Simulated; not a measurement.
## BrCu: a polarisability from point charges, step by step

With the program, Python API.

Notebook, run cell by cell (the value of a cell's last expression is shown):

**Cell 1**
```python
import dft as az
from ase import Atoms
import numpy as np
```

**Cell 2**
```python
atoms = Atoms(["Cu", "Br"], positions=[
    (0.0, 0.0, 0.0),
    (0.0, 0.0, 2.25),
])
system = az.Crystal.molecule_from_ase(atoms)
```

**Cell 3**
```python
model = (
    system.calculation()
    .basis(gaussian="def2-SVP")
    .functional("cam_b3lyp")
    .forces()
)
# charges +q and -q at -R and +R make a nearly even field 2 k q / R^2 at the centre
centre = np.mean([site.position_ang for site in system.cartesian_sites], axis=0)
field = 2 * 14.399645 * 4.0 / 30.0 ** 2
```

**Cell 4**
```python
def dipole(axis, sign):
    arm = 30.0 * np.eye(3)[axis]
    pair = [{"charge": sign * 4.0, "position_ang": (centre - arm).tolist()}, {"charge": -sign * 4.0, "position_ang": (centre + arm).tolist()}]
    deck = model.input().set(az.key.basis.gaussian.point_charges, pair)
    return np.array(az.Session.from_dict(deck).plan().execute().report["charge_distribution"]["dipole_moment_e_ang"])
```

**Cell 5**
```python
print(f"field {field:.4f} V/A")
alpha = np.array([(dipole(axis, 1) - dipole(axis, -1)) / (2 * field) * 14.399645 for axis in range(3)])
print("polarisability tensor (A^3)")
print(np.array2string(alpha, precision=3, suppress_small=True))
print(f"mean {np.trace(alpha) / 3:.3f} A^3 = {np.trace(alpha) / 3 / 0.14818471:.2f} bohr^3")
```
Output:
```text
field 0.1280 V/A
polarisability tensor (A^3)
[[ 3.449  0.    -0.   ]
 [ 0.     3.449  0.   ]
 [ 0.     0.     7.258]]
mean 4.718 A^3 = 31.84 bohr^3
```

Reading the output:
- The geometry is a force-field or estimated start, not a minimum of this method, and the basis set is short of its limit. The field of two point charges is only nearly even.
- Without diffuse functions polarisabilities are unreliable, as a rule too low, and they change with the bond lengths of this unrelaxed start.
- The spin state was assumed, and another may lie lower.
- Wall time of the script: 15 s on 1 thread of Arm Neoverse V1 (shared host), peak memory 0.21 GiB.
